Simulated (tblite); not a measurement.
# C5H11FGeO2: the cost of one run

Computed with tblite 0.8.0 and PySCF 2.14.0, with density-fitted response routines of our own, on a single molecule in the gas phase. Atoms are numbered from 0 throughout.

**1. Starting geometry**

20 atoms, charge 0, multiplicity 1; geometry from: force field or distance geometry start.

Bonds of the start (Å): C0–C1 1.33, C1–C2 1.50, C2–F3 1.40, C1–Ge4 1.94, Ge4–O5 1.81, O5–C6 1.39, Ge4–O7 1.76, O7–C8 1.38, C0–H9 1.09, C0–H10 1.10, C2–H11 1.12, C2–H12 1.11, Ge4–H13 1.54, C6–H14 1.10, C6–H15 1.09, C6–H16 1.11, C8–H17 1.12, C8–H18 1.12, C8–H19 1.11.

**2. Geometry optimisation with GFN2-xTB**

What the job is given:

```
{"job": {"kind": "relax", "xc": "GFN2-xTB", "basis": "xTB"}, "charge": 0, "multiplicity": 1}
C     -1.773000    -1.849400    -0.700300
C     -1.405800    -0.638800    -0.295900
C     -2.382700     0.424400     0.092000
F     -2.220000     1.543100    -0.728600
Ge     0.456600    -0.142600    -0.114900
O      0.624300     1.405400    -1.045400
C      0.509800     2.493700    -0.182500
O      1.579500    -1.306700    -0.815700
C      2.727700    -1.541600    -0.092700
H     -1.044600    -2.617000    -0.964300
H     -2.825200    -2.143400    -0.797600
H     -3.439800     0.067000    -0.045600
H     -2.203900     0.667000     1.163600
H      0.757900     0.224000     1.347400
H     -0.036300     2.226000     0.734700
H      1.503900     2.818000     0.132300
H     -0.035000     3.291100    -0.720500
H      3.096800    -2.548400    -0.409400
H      3.531300    -0.819000    -0.385600
H      2.573300    -1.542200     1.006700
```

Run with:

```sh
OMP_NUM_THREADS=1 python probes_run.py task.json out
```

The driver reads the jobs from task.json and runs them one after another.

**Question.** How long does this first job take on 1 thread of Arm Neoverse N1, shared host, and how much memory does it need?

About 2 s, with a peak of 0.18 GiB.
